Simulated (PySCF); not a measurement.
# CsBr2⁻: the SCF solver's settings

Aim: find out which solver settings change the answer for CsBr2⁻.

Method: method and basis as typed in the scripts; program: PySCF 2.14.0.

4 further runs of the same task are left out: 4 that didn't finish.

## 1. Starting geometry

CsBr2⁻: 3 atoms, charge -1, spin multiplicity 1.

Bond lengths: Cs1–Br2 3.345 Å, Cs1–Br3 3.345 Å. Angles: Br2–Cs1–Br3 180.0°.

## 2. The base run

File input.py:

```python
from pyscf import gto, dft

mol = gto.M(
    atom='Cs 0 0 0; Br 0 0 3.3448; Br 0 0 -3.3448',
    basis='lanl2dz',
    ecp={'Cs': 'lanl2dz', 'Br': 'lanl2dz'},
    charge=-1,
    spin=0,
    verbose=3,
)
mf = dft.RKS(mol, xc='tpss')
mf.kernel()
mf.dip_moment()
print('orbital energies (hartree):', mf.mo_energy[..., max(0, mol.nelec[1]-3):mol.nelec[0]+3].round(4))
```

Started as:

```
> python input.py
```

Its log is not repeated here.

Base result: E(SCF) = -46.415958 Eh.

The dipole of an ion depends on the origin.

## 3. Point-group symmetry on

Variant 1 changes point-group symmetry: off → on.

input.py, as its differences from that of step 2:

```diff
@@ -8,2 +8,3 @@
     spin=0,
+    symmetry=True,
     verbose=3,
```

Started as:

```
> python input.py
```

Output:

```text
converged SCF energy = -46.4159579564159

WARN: System has nonzero charge -1; the dipole moment is origin-dependent.
Location of origin: [0. 0. 0.]

Dipole moment(X, Y, Z, Debye):  0.00000,  0.00000,  0.00000
orbital energies (hartree): [-0.0393 -0.0393 -0.0385  0.0722  0.08    0.08  ]
```

Wall time 3.6 s (1 thread, shared host).

This run: E(SCF) = -46.415958 Eh (no change).

## 4. Second-order solver on

Variant 2 changes second-order solver: off → on.

input.py, as its differences from that of step 2:

```diff
@@ -11,2 +11,3 @@
 mf = dft.RKS(mol, xc='tpss')
+mf = mf.newton()
 mf.kernel()
```

Started as:

```
> python input.py
```

Output:

```text
converged SCF energy = -46.4159579563627

WARN: System has nonzero charge -1; the dipole moment is origin-dependent.
Location of origin: [0. 0. 0.]

Dipole moment(X, Y, Z, Debye):  0.00000, -0.00000, -0.00000
orbital energies (hartree): [-0.0393 -0.0393 -0.0385  0.0722  0.08    0.08  ]
```

It took 13 s on 1 thread, shared host.

Outcome: E(SCF) = -46.415958 Eh (no change).

## 5. All runs together

```
                    run  E(SCF) (hartree)  from base (eV)
                   base        -46.415958               0
point-group symmetry on        -46.415958          0.0000
 second-order solver on        -46.415958          0.0000
```

Wall time on 1 thread, shared host, start-up included: base 3.6 s; point-group symmetry on 3.6 s; second-order solver on 13 s.

What this shows: With point-group symmetry on or second-order solver on the SCF ends at the base energy. The dearest run is “second-order solver on”, at 13 s against 3.6 s.
